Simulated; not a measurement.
# WF2: magnetic order and moments, part 2 of 3

Aim, for WF2: find which magnetic order is lowest.

DFT PBE, scalar-relativistic, plane waves, PAW. The steps go on from the part before.

### Step 3. Relaxing from the start: large parallel starting moments

input.yaml

```yaml
crystal:
  lattice:
    - [5.878524182, 0.0, 0.0]
    - [0.0, 5.878524182, 0.0]
    - [0.0, 0.0, 2.4769626352]
  atoms:
    - { symbol: W, position: [0.0, 0.0, 0.0], spin: 2.5 }
    - { symbol: W, position: [0.5, 0.5, 0.5], spin: 2.5 }
    - { symbol: F, position: [0.2463486684, 0.2463486684, 0.0] }
    - { symbol: F, position: [0.7536513316, 0.7536513316, 0.0] }
    - { symbol: F, position: [0.7463486684, 0.2536513316, 0.5] }
    - { symbol: F, position: [0.2536513316, 0.7463486684, 0.5] }
basis:
  ecutwfc: 420
kpoints:
  mp_grid: { grid: [6, 6, 14] }
hamiltonian:
  xc: pbe
scf:
  occupations: { method: gaussian, width: 0.1 }
  lower_state_search: "off"
output:
  forces: true
  stress: true
  eigenvalues: true
  populations: true
magnetization:
  spin_polarized: true
relax:
  adjacent_minimum: "off"
  f_tol: 0.01
  max_steps: 60
  cell: { stress_tol: 0.05 }
```

Launch:

```
$ dft run input.yaml --threads 1 --pin off --max-ram 2560MiB --backend cpu --events-out ev --progress --plain --runs-dir out
```

Standard output:

```text
Warning: RAYON_NUM_THREADS=1 ignored (pool sized by the plan → 1); use --threads N
Engine: dft, x86_64-unknown-linux-gnu
Pseudopotentials: kind: paw
Pseudopotential: W, paw, valence charge 14, recommended cutoff 420 eV (normal), W.paw
Pseudopotential: F, paw, valence charge 7, recommended cutoff 420 eV (normal), F.paw
Functional definition: PBE
  parameter kappa = 0.804
  parameter beta = 0.06672455060314922
  exchange = pbe_x(kappa = kappa, mu = beta*pi^2/3)
  correlation = pbe_c(beta = beta)
Crystal: 6 atoms, lattice volume = 85.597 Å³
Basis set: ecut = 420 eV, 1677 PW (Γ), exchange–correlation on 80×80×36 points (8 copies of the dense FFT grid, shifted against one another)
Bands: 37, of which v1, the nominal top of the filled ones, is band 28 counted from 1 (27 counted from 0)
Symmetry: 16 space group operations
Space group: P42/mnm (ITA 136), of the structure as read, at distance tolerance 4.4e-5 Å
Magnetic group: BNS 136.495 (UNI 1155), of the structure as read, at distance tolerance 4.4e-5 Å
k-points: 80 of 504
Non-local potential: W, projectors of the file, l = 0: 3, l = 1: 2, l = 2: 2, l = 3: 1
Non-local potential: F, projectors of the file, l = 0: 2, l = 1: 2, l = 2: 1
PAW form: soft (Blöchl's): semilocal exchange-correlation on the pseudo side does not see the compensation charge
PAW one-centre angular grid: W, 590 points (default); XC on 64 Gauss nodes
PAW one-centre angular grid: F, 110 points (default); XC on 64 Gauss nodes
Initial density: superposition of atomic densities (chi_scale 0.1, normalization cell, long waves kept (reshape's long-wave potential 0.03 eV rms))
Starting moments: Σ|m| = 5 μB on 2 of 6 sites
Initial wavefunctions: pseudopotential atomic-orbital guess
Functional: x = pbe(κ = 0.804, μ = 0.2195149727645171), c = pbe(β = 0.06672455060314922)
SCF iter   1: F=—  HF=-24003.135713 eV  |F-HF|=—  |Δ(HF+E_count)|=         —  Δρ=1.20e-1 (↑7.99e-2 ↓1.20e-1)  dr2=2.98e1  dr2_m=2.96e0  M=1.418 μB ∫|m|=1.751 μB  β_m=0.30  ethr=3.10e-3  ⟨swp⟩=6.0  Hψ=25654  notcnv=0  defer=3
preconditioner: auto → Kerker (q_TF=auto, 2.542 Å⁻¹)  [metal: Δε(μ)=0.015 eV  Ē_g=10.964 eV  σ=0.100 eV  W_gap=0.09  n_scr=22 (ndim 8)  ℏωp=25.4 eV  f_vac=0.115  D(μ)=4.27/eV (n_scr^D=38)]
spin=Collinear: Kerker preconditioning applied to the charge; magnetization (m = ρ↑ − ρ↓) channel mixes plain (no charge-response kernel on spin).
SCF iter   2: F=—  HF=-23999.175082 eV  |F-HF|=—  |Δ(HF+E_count)|=    3.96e0  Δρ=6.97e-2 (↑3.88e-2 ↓6.97e-2)  dr2=7.14e0  dr2_m=1.58e0  M=1.423 μB ∫|m|=1.525 μB  β_m=0.30  ethr=3.10e-3  ⟨swp⟩=3.0  Hψ=12293  notcnv=0  defer=244
SCF iter   3: F=—  HF=-23998.019435 eV  |F-HF|=—  |Δ(HF+E_count)|=    1.16e0  Δρ=4.27e-2 (↑2.92e-2 ↓4.27e-2)  dr2=2.68e0  dr2_m=7.15e-1  M=1.662 μB ∫|m|=1.708 μB  β_m=0.30  ethr=3.10e-3  ⟨swp⟩=2.4  Hψ=9119  notcnv=0  defer=257
SCF iter   4: F=—  HF=-23997.226649 eV  |F-HF|=—  |Δ(HF+E_count)|=   7.93e-1  Δρ=2.80e-2 (↑2.80e-2 ↓2.01e-2)  dr2=3.37e-1  dr2_m=3.72e-1  M=1.789 μB ∫|m|=1.822 μB  β_m=0.30  ethr=3.10e-3  ⟨swp⟩=3.4  Hψ=12279  notcnv=0  defer=332
SCF iter   5: F=—  HF=-23997.265264 eV  |F-HF|=—  |Δ(HF+E_count)|=   3.86e-2  Δρ=1.67e-2 (↑1.53e-2 ↓1.67e-2)  dr2=1.80e-1  dr2_m=1.81e-1  M=1.780 μB ∫|m|=1.807 μB  β_m=0.30  ethr=6.01e-4  ⟨swp⟩=2.9  Hψ=11488  notcnv=0  defer=350
SCF iter   6: F=—  HF=-23997.261287 eV  |F-HF|=—  |Δ(HF+E_count)|=   3.98e-3  Δρ=1.24e-2 (↑1.17e-2 ↓1.24e-2)  dr2=4.14e-2  dr2_m=1.04e-1  M=1.744 μB ∫|m|=1.767 μB  β_m=0.30  ethr=3.22e-4  ⟨swp⟩=2.1  Hψ=7409  notcnv=0  defer=350
Mixer restart at iter 6: flushing history
spin-set hold released at iteration 6 (site moments contracting): the magnetisation degrees of freedom join the quasi-Newton model from the next iteration; the mixer history was flushed
SCF iter   7: F=—  HF=-23997.283723 eV  |F-HF|=—  |Δ(HF+E_count)|=   2.24e-2  Δρ=8.77e-3 (↑8.77e-3 ↓8.77e-3)  dr2=2.78e-2  dr2_m=5.62e-2  M=1.736 μB ∫|m|=1.758 μB  β_m=0.65  ethr=7.40e-5  ⟨swp⟩=1.0  Hψ=6988  notcnv=0  defer=347
SCF iter   8: F=—  HF=-23997.324066 eV  |F-HF|=—  |Δ(HF+E_count)|=   4.03e-2  Δρ=1.87e-3 (↑1.79e-3 ↓1.87e-3)  dr2=1.04e-2  dr2_m=8.46e-4  M=1.726 μB ∫|m|=1.743 μB  β_m=0.68  ethr=4.97e-5  ⟨swp⟩=2.3  Hψ=9958  notcnv=0  defer=347
SCF iter   9: F=—  HF=-23997.328689 eV  |F-HF|=—  |Δ(HF+E_count)|=   4.62e-3  Δρ=1.21e-3 (↑1.21e-3 ↓8.33e-4)  dr2=4.28e-3  dr2_m=4.42e-4  M=1.743 μB ∫|m|=1.760 μB  β_m=0.84  ethr=1.85e-5  ⟨swp⟩=2.4  Hψ=8451  notcnv=0  defer=347
SCF iter  10: F=—  HF=-23997.333563 eV  |F-HF|=—  |Δ(HF+E_count)|=   4.87e-3  Δρ=7.34e-4 (↑7.34e-4 ↓4.19e-4)  dr2=7.13e-4  dr2_m=1.88e-4  M=1.800 μB ∫|m|=1.817 μB  β_m=0.92  ethr=7.65e-6  ⟨swp⟩=2.4  Hψ=9299  notcnv=0  defer=347
SCF iter  11: F=—  HF=-23997.334628 eV  |F-HF|=—  |Δ(HF+E_count)|=   1.07e-3  Δρ=3.55e-4 (↑3.55e-4 ↓3.06e-4)  dr2=1.32e-5  dr2_m=8.08e-5  M=1.857 μB ∫|m|=1.874 μB  β_m=0.96  ethr=1.27e-6  ⟨swp⟩=2.0  Hψ=9899  notcnv=0  defer=347
SCF iter  12: F=—  HF=-23997.334643 eV  |F-HF|=—  |Δ(HF+E_count)|=   1.52e-5  Δρ=2.71e-4 (↑2.71e-4 ↓1.99e-4)  dr2=1.58e-5  dr2_m=4.10e-5  M=1.897 μB ∫|m|=1.916 μB  β_m=0.98  ethr=2.35e-8  ⟨swp⟩=2.7  Hψ=11189  notcnv=0  defer=347
SCF iter  13: F=—  HF=-23997.334825 eV  |F-HF|=—  |Δ(HF+E_count)|=   1.82e-4  Δρ=1.60e-4 (↑1.60e-4 ↓1.08e-4)  dr2=8.74e-6  dr2_m=1.29e-5  M=1.939 μB ∫|m|=1.958 μB  β_m=0.99  ethr=2.35e-8  ⟨swp⟩=2.9  Hψ=11515  notcnv=0  defer=347
SCF iter  14: F=—  HF=-23997.334886 eV  |F-HF|=—  |Δ(HF+E_count)|=   6.07e-5  Δρ=2.09e-5 (↑2.09e-5 ↓1.91e-5)  dr2=2.82e-7  dr2_m=2.53e-7  M=1.980 μB ∫|m|=2.001 μB  β_m=0.99  ethr=1.56e-8  ⟨swp⟩=3.0  Hψ=13145  notcnv=0  defer=347
iter 15 did not close the SCF: its close was put off for a magnetic moment that had not settled (scf_convergence_deferred on its scf_iter line)
SCF iter  15: F=-23997.334887 eV  HF=-23997.334887 eV  |F-HF|=7.66e-8  |Δ(HF+E_count)|=   1.15e-6  Δρ=9.99e-6 (↑9.99e-6 ↓8.90e-6)  dr2=2.43e-8  dr2_m=6.34e-8  M=1.974 μB ∫|m|=1.994 μB  β_m=1.00  ethr=1.79e-10  ⟨swp⟩=12.0  Hψ=31667  notcnv=0
iter 16 did not close the SCF: its close was put off until two iterations running show no level that it waits for move by more than its bar (scf_convergence_deferred on its scf_iter line)
SCF iter  16: F=-23997.334887 eV  HF=-23997.334887 eV  |F-HF|=3.86e-9  |Δ(HF+E_count)|=   2.64e-7  Δρ=1.68e-6 (↑1.68e-6 ↓1.48e-6)  dr2=2.84e-9  dr2_m=1.11e-9  M=1.976 μB ∫|m|=1.996 μB  β_m=1.00  ethr=4.34e-11  ⟨swp⟩=2.9  Hψ=24421  notcnv=0
SCF iter  17: F=-23997.334887 eV  HF=-23997.334887 eV  |F-HF|=4.00e-10  |Δ(HF+E_count)|=   7.95e-9  Δρ=4.03e-7 (↑4.03e-7 ↓3.04e-7)  dr2=1.02e-10  dr2_m=7.28e-11  M=1.976 μB ∫|m|=1.996 μB  ethr=5.07e-12  ⟨swp⟩=1.2  Hψ=16679  notcnv=0
SCF 1 converged in 17 iterations: F = -23997.334887 eV  dr2 = 1.02e-10
relax step   1: F+E_penalty+E_count = -23997.33488705 eV  Δ(F+E_penalty+E_count) = +0.000e0 eV  max|allowed force component| = 1.331e-1 eV/Å  Δτ_max = 0.0000 Å  P = +1.899 GPa  Ω = 85.597 Å³  (17 SCF iters, dr2 threshold 1.00e-7 eV, accepted)
[... from here on, the SCF cycles and remarks between the steps are left out ...]
relax step   2: F+E_penalty+E_count = -23997.36471286 eV  Δ(F+E_penalty+E_count) = -2.983e-2 eV  max|allowed force component| = 1.337e-1 eV/Å  Δτ_max = 0.0171 Å  P = +0.034 GPa  Ω = 86.648 Å³  energy of the carried Pulay correction = -3.806e-3 eV  (9 SCF iters, dr2 threshold 6.00e-7 eV, accepted)
relax step   3: F+E_penalty+E_count = -23997.38143096 eV  Δ(F+E_penalty+E_count) = -1.672e-2 eV  max|allowed force component| = 2.072e-2 eV/Å  Δτ_max = 0.0353 Å  P = -0.122 GPa  Ω = 86.102 Å³  energy of the carried Pulay correction = -1.835e-3 eV  (9 SCF iters, dr2 threshold 6.00e-7 eV, accepted)
relax step   4: F+E_penalty+E_count = -23997.38787014 eV  Δ(F+E_penalty+E_count) = -6.439e-3 eV  max|allowed force component| = 5.621e-2 eV/Å  Δτ_max = 0.0466 Å  P = +1.466 GPa  Ω = 84.546 Å³  energy of the carried Pulay correction = +3.851e-3 eV  (8 SCF iters, dr2 threshold 6.00e-7 eV, accepted)
relax step   5: F+E_penalty+E_count = -23997.39109524 eV  Δ(F+E_penalty+E_count) = -3.225e-3 eV  max|allowed force component| = 8.533e-3 eV/Å  Δτ_max = 0.0217 Å  P = -0.159 GPa  Ω = 85.814 Å³  energy of the carried Pulay correction = -7.930e-4 eV  (7 SCF iters, dr2 threshold 6.00e-7 eV, accepted)
relax step   6: F+E_penalty+E_count = -23997.39167624 eV  Δ(F+E_penalty+E_count) = -5.810e-4 eV  max|allowed force component| = 2.681e-3 eV/Å  Δτ_max = 0.0015 Å  P = +0.004 GPa  Ω = 85.693 Å³  energy of the carried Pulay correction = -3.511e-4 eV  (6 SCF iters, dr2 threshold 2.52e-7 eV, accepted)
relax step   7: F+E_penalty+E_count = -23997.39169852 eV  Δ(F+E_penalty+E_count) = -2.229e-5 eV  max|allowed force component| = 1.004e-3 eV/Å  Δτ_max = 0.0010 Å  P = +0.012 GPa  Ω = 85.701 Å³  energy of the carried Pulay correction = -3.806e-4 eV  (6 SCF iters, dr2 threshold 8.11e-8 eV, accepted)
relax step   8: F+E_penalty+E_count = -23997.39675609 eV  Δ(F+E_penalty+E_count) = -5.058e-3 eV  max|allowed force component| = 7.148e-4 eV/Å  Δτ_max = 0.0000 Å  P = +0.108 GPa  Ω = 85.701 Å³  stress off target by 4.74e-1 GPa  SCF on the basis re-selected at this cell (its energy is not comparable with the rows above)  (7 SCF iters)
relax step   9: F+E_penalty+E_count = -23997.39696408 eV  Δ(F+E_penalty+E_count) = -2.080e-4 eV  max|allowed force component| = 7.662e-5 eV/Å  Δτ_max = 0.0030 Å  P = +0.038 GPa  Ω = 85.711 Å³  energy of the carried Pulay correction = -7.852e-5 eV  (5 SCF iters, dr2 threshold 5.61e-7 eV, accepted)
relax step  10: F+E_penalty+E_count = -23997.39687381 eV  Δ(F+E_penalty+E_count) = +9.027e-5 eV  max|allowed force component| = 2.777e-4 eV/Å  Δτ_max = 0.0000 Å  P = -0.001 GPa  Ω = 85.736 Å³  energy of the carried Pulay correction = -1.720e-4 eV  (6 SCF iters, dr2 threshold 6.57e-9 eV, accepted)
relax step  11: F+E_penalty+E_count = -23997.39707213 eV  Δ(F+E_penalty+E_count) = -1.983e-4 eV  max|allowed force component| = 3.012e-4 eV/Å  Δτ_max = 0.0000 Å  P = +0.001 GPa  Ω = 85.736 Å³  stress off target by 2.24e-2 GPa  SCF on the basis re-selected at this cell (its energy is not comparable with the rows above)  (5 SCF iters)
basis re-selected at this cell: Δ(F+E_penalty+E_count) = -1.983e-4 eV, ΔP = +0.002 GPa vs the last step (what re-selecting the basis moved, of the pressure what is left beyond the Pulay correction that the steps carried, after the strain that the cell walked since its last selection, with what the two solves' SCF thresholds leave and, on support functions, any second-order correction that the steps lacked; it is no measure of the basis error at this ecutwfc). This SCF's stress stands 2.24e-2 GPa from its target on what of the cell is left free (relax.cell.stress_tol is 5.00e-2 GPa) and its largest allowed force component is 3.01e-4 eV/Å (relax.f_tol is 1.00e-2 eV/Å): within both
SCF converged after 5 iterations
Magnetization: 2.8679 μB (29.4340 up, 26.5660 down)
Absolute magnetization: 2.8897 μB (∫|ρ↑−ρ↓|, with the PAW one-centre terms)
Spin contamination: 0.0054 ħ² per cell (⟨S²⟩ above its minimum at these occupations)
Per-site moments (μB) at R_I (Å): [(0.6959678464261794, 0.8646763609448938), (0.6959678464261798, 0.864676360944894), (0.04610918659297916, 0.8646763609448938), (0.04610918659297912, 0.8646763609448938), (0.04610918659297906, 0.864676360944894), (0.04610918659297917, 0.864676360944894)]
Free energy (F): -23997.397072 eV
Harris-Foulkes:  -23997.397072 eV  (|F-HF|=0.00e0)
Internal energy: -23997.386501 eV  (E = F + TS)
E sigma→0 (E₀):  -23997.391787 eV
Entropy (-TS):   -0.010571 eV (-1.762 meV/atom)
Fermi energy:    10.668302 eV
--- Per-component energies (eV) ---
  E_band       = -568.234429
  E_kinetic    = 1725.333053
  E_local      = -4655.711648  (includes V_loc(G=0)·N_el)
  E_nonlocal   = 302.108902
  E_hartree    = 1727.589681
  E_xc         = -846.887680
  E_vxc        = -878.530243  (∫ρ·V_xc dr)
  E_paw        = -17928.859286  (= ΣΔE_a)
  E_vpaw       = -516.622593  (= ΣTr[D̂ρ^β])
  E_aug_tail   = 0.008284  (compensation charges beyond the density's cutoff)
  E_ewald      = -4320.967807
  E_smearing   = -0.010571  (= −TS)
  E_closure    = 0.000000  (closes the sum)
  Σ components = -23997.397072   (vs F -23997.397072, Δ=0.00e0)
--- Forces (eV/Å), atoms counted from 1 ---
  atom   1  W     -0.00000000     0.00000000     0.00000000
  atom   2  W     -0.00000000     0.00000000     0.00000000
  atom   3  F     -0.00030120    -0.00030120     0.00000000
  atom   4  F      0.00030120     0.00030120     0.00000000
  atom   5  F     -0.00030120     0.00030120     0.00000000
  atom   6  F      0.00030120    -0.00030120     0.00000000
  max |Σ_I F_I| component: 1.73e-18 eV/Å
--- Stress (GPa, compression-positive) ---
       -0.009434       0.000000       0.000000
        0.000000      -0.009434       0.000000
        0.000000       0.000000       0.022441
  P = ⅓ Tr σ = 0.0012 GPa (0.012 kbar)
--- Band table (eV; the first three rows and the last of 160) ---
  k-point 0 ↑: bands = ["-64.5289", "-64.5286", "-29.1988", "-29.1988", "-29.0626", "-29.0626", "-27.7381", "-27.7361", "-15.4366", "-15.1707", "-14.9680", "-14.9680", "0.5239", "1.3682", "2.1336", "2.6366", "2.6366", "4.0125", "4.0125", "4.5195", "4.7855", "4.7855", "4.9661", "5.1391", "5.6801", "5.8332", "8.7536", "10.2681", "10.6273", "10.9632", "12.7575", "12.7575", "13.4892", "13.4892", "14.2132", "15.8244", "15.8530"]
[... 3 lines left out ...]
--- Relaxed structure (9 steps of the walk, 9 accepted, 2 SCFs on fresh bases) ---
  F+E_penalty+E_count = -23997.39707213 eV   max|allowed force component| = 3.012e-4 eV/Å   (the final SCF, on the basis selected at the relaxed cell)
  cell:  # Å, volume = 85.7361 Å³
    - [5.788629308735736, 5.137913233828401e-34, 0.0]
    - [6.101271965171227e-34, 5.788629308735736, 0.0]
    - [0.0, 0.0, 2.5586572839452026]
  atoms:
    - { symbol: W, position: [-2.424544089275694e-19, 1.9970789071331892e-19, 0.0] }
    - { symbol: W, position: [0.5, 0.5, 0.5] }
    - { symbol: F, position: [0.2560583226375919, 0.2560583226375919, 0.0] }
    - { symbol: F, position: [0.7439416773624081, 0.7439416773624081, 0.0] }
    - { symbol: F, position: [0.756058322637592, 0.24394167736240813, 0.5] }
    - { symbol: F, position: [0.24394167736240813, 0.756058322637592, 0.5] }
--- Löwdin populations: 6 sites ---
  site symbol       q [e]    m [muB]
     0      W     12.9672     1.3306
     1      W     12.9672     1.3306
     2      F      7.4706     0.0430
     3      F      7.4706     0.0430
     4      F      7.4706     0.0430
     5      F      7.4706     0.0430
  spilling = 0.003269 (of n_electrons = 56.000000)
```

Run time: 12 min. Hardware: 1 thread of Intel Xeon at 2.50GHz (Skylake/Cascade Lake), shared host; peak memory 0.64 GiB.

Relaxation path:

| step | E - E(step 1) (eV/cell) | largest force component (eV/Å) | pressure (GPa) | volume (Å³) |
| --- | --- | --- | --- | --- |
| 1 | 0.0000 | 0.1331 | 1.90 | 85.60 |
| 2 | -0.0298 | 0.1337 | 0.03 | 86.65 |
| 3 | -0.0465 | 0.0207 | -0.12 | 86.10 |
| 4 | -0.0530 | 0.0562 | 1.47 | 84.55 |
| 5 | -0.0562 | 0.0085 | -0.16 | 85.81 |
| 6 | -0.0568 | 0.0027 | 0.00 | 85.69 |
| 7 | -0.0568 | 0.0010 | 0.01 | 85.70 |
| 8 | -0.0619 | 0.0007 | 0.11 | 85.70 |
| 9 | -0.0621 | 0.0001 | 0.04 | 85.71 |
| 10 | -0.0620 | 0.0003 | 0.00 | 85.74 |
| 11 | -0.0622 | 0.0003 | 0.00 | 85.74 |

Step 1 is the start. Steps 8, 11 each repeat the geometry before them on a plane-wave basis chosen anew, so the energy can jump there without any move.

|  | before | after | change |
| --- | --- | --- | --- |
| a (Å) | 5.879 | 5.789 | -1.5 % |
| b (Å) | 5.879 | 5.789 | -1.5 % |
| c (Å) | 2.477 | 2.559 | +3.3 % |
| volume (Å³/atom) | 14.27 | 14.29 | +0.2 % |
| shortest distance (Å) | 2.048 | 2.096 | +2.4 % |
| space group (0.01 Å) | P4_2/mnm | P4_2/mnm | same |

Forces and stress were held to the start's 16 operations: a distortion of lower symmetry was not tested.

This run gives -3999.5653 eV/atom at zero smearing, volume 14.29 Å³/atom and no gap on the mesh. Site moments in spheres: W +0.70 (×2) μB; cell moment 2.87 μB.

(Part 2 of 3 ends here.)
